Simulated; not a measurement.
A first try at a ladder of methods at one geometry of CHBOS2, SMILES O=C1SB1S, using the Python package of the program (0.2.0).

`methods_chbos2.py`
```python
# -*- coding: utf-8 -*-
from pathlib import Path

import dft as az
from ase import Atoms
import numpy as np

BASIS = 'cc-pVDZX'


def main():
    atoms = Atoms(['O', 'C', 'S', 'B', 'S', 'H'], positions=[
        (2.4423, 0.1329, 0.4777),
        (1.2882, -0.3339, 0.3478),
        (0.1766, -1.6677, 0.6696),
        (-0.2091, -0.2351, -0.2566),
        (-1.6021, 0.6803, -1.231),
        (-2.0538, 1.3595, -0.0538),
    ])
    mol = az.Crystal.molecule_from_ase(atoms)

    model = mol.calculation().basis(gaussian=BASIS)

    print('functional    E (Ha)        dipole (D)   HOMO (eV)  LUMO (eV)')
    for name in ['hf', 'lda', 'hse06', 'pbe0', 'r2scan0', 'blyp']:
        report = model.functional(name).forces().orbitals().run(threads=1, runs_dir='runs').report
        lines = Path(report['orbitals_path']).read_text().splitlines()
        field_of = lambda key: [line.split('=')[1].strip() for line in lines if line.startswith(key)]
        orbitals = [(27.211386 * float(e), s, float(n)) for e, s, n in zip(field_of('Ene='), field_of('Spin='), field_of('Occup='))]
        homo = max(e for e, _, n in orbitals if n > 0.5)
        lumo = min(e for e, _, n in orbitals if n < 0.5)
        dipole = 4.803205 * np.linalg.norm(report['charge_distribution']['dipole_moment_e_ang'])
        print(f'{name:10s} {report["free_energy_ev"] / 27.211386246:14.6f} {dipole:9.3f} {homo:11.3f} {lumo:10.3f}')


if __name__ == '__main__':
    main()
```

```console
$ python methods_chbos2.py
functional    E (Ha)        dipole (D)   HOMO (eV)  LUMO (eV)
Traceback (most recent call last):
  File "methods_chbos2.py", line 37, in <module>
    main()
    ~~~~^^
  File "methods_chbos2.py", line 26, in main
    report = model.functional(name).forces().orbitals().run(threads=1, runs_dir='runs').report
             ~~~~~~~~~~~~~~~~~~~~~~~~~~~~~~~~~~~~~~~~~~~~~~^^^^^^^^^^^^^^^^^^^^^^^^^^^^
  ...
dft.GaussianBasisError: pseudopotentials/gaussian/cc-pvdzx.bse can't be read: No such file or directory (os error 2)
```
(Library frames cut from the traceback.)

What is wrong, and how is it mended?

The fault: the library has no basis set of that name. The change:

```diff
--- before
+++ after
@@ -7,3 +7,3 @@
 
-BASIS = 'cc-pVDZX'
+BASIS = 'cc-pVDZ'
```

The mended script runs so:

```console
$ python methods_chbos2.py
functional    E (Ha)        dipole (D)   HOMO (eV)  LUMO (eV)
hf            -933.034453     3.110      -9.826      0.894
lda           -931.261153     2.415      -5.523     -3.705
hse06         -934.703149     2.554      -6.346     -3.062
pbe0          -934.724056     2.557      -6.741     -2.680
r2scan0       -934.999231     2.663      -6.938     -2.632
blyp          -935.125872     2.318      -5.207     -3.267
```

Notes:
- Total energies depend on the basis set; only differences at equal settings carry meaning.
- The geometry is a force-field or estimated start, not a minimum of this method, and the basis set is short of its limit. A lower total doesn't mark the better method: functionals have no common bound, and MP2 and coupled cluster aren't variational.
- Levels such as HOMO and LUMO are orbital energies: with these approximate functionals they aren't the ionisation energy and electron affinity, and their gap isn't the fundamental gap.
- For Al to Cl the sets with a tight d function, cc-pV(X+d)Z, are usual.
- hse06 follows the composition of plane-wave codes, whose totals differ by tens of mHa, up to about 0.1 Ha, from the form usual in Gaussian-basis programs (wpbeh).
- Run time: 21 s on 1 thread of Arm Neoverse V2, on a shared host, peak memory 0.24 GiB.
